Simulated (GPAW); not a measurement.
Zr3MoC:

```
Zr Mo C
1.0
     4.94251    0.00000    0.00000
     0.00000    4.94251    0.00000
     0.00000    0.00000    4.94251
Zr Mo C
3 1 1
Direct
  0.50000 0.00000 0.00000
  0.00000 0.50000 0.00000
  0.00000 0.00000 0.50000
  0.00000 0.00000 0.00000
  0.50000 0.50000 0.50000
```

The cell was built by a generator and needn't be a form met in nature.

```yaml
Program: GPAW 26.7.0
Task: relaxation of cell and atoms
Functional: revPBE
Potentials_or_basis: the program's PAW data sets (release 1.2.1) made for this functional
Cutoff: 800 eV
Basis: pw
k_mesh: 5 × 5 × 5
Occupations: fermi-dirac, width 0.05 eV
Spin: no spin polarisation
```

At the start: pressure 1.7 GPa; volume 24.15 Å³/atom.

Problem. How do energy, volume and symmetry change on relaxing?

Solution. Over 3 steps the energy falls by 2.9 meV/atom and the volume is 24.70 Å³/atom (+2.3 %); space group Pm-3m (No. 221, to 0.05 Å).

Step by step:
| step | energy change (eV) | largest force (eV/Å) | pressure (GPa) | volume (Å³) |
| --- | --- | --- | --- | --- |
| 1 | 0.0000 | 0.0000 | 1.72 | 120.74 |
| 2 | -0.0027 | 0.0000 | 1.54 | 121.01 |
| 3 | -0.0145 | 0.0000 | 0.03 | 123.48 |

Final structure:
```
Zr Mo C
1.0
     4.97963    0.00000    0.00000
     0.00000    4.97963    0.00000
     0.00000    0.00000    4.97963
Zr Mo C
3 1 1
Direct
  0.50000 0.00000 0.00000
  0.00000 0.50000 0.00000
  0.00000 0.00000 0.50000
  0.00000 0.00000 0.00000
  0.50000 0.50000 0.50000
```

Caveat: the real-space grid changes only in steps as the cell moves.

The revPBE cell relaxation behind this (5 atoms in its input) took 4.2 min (wall time) on one thread of Arm Neoverse V1. The host was shared with other jobs, which can slow a run.
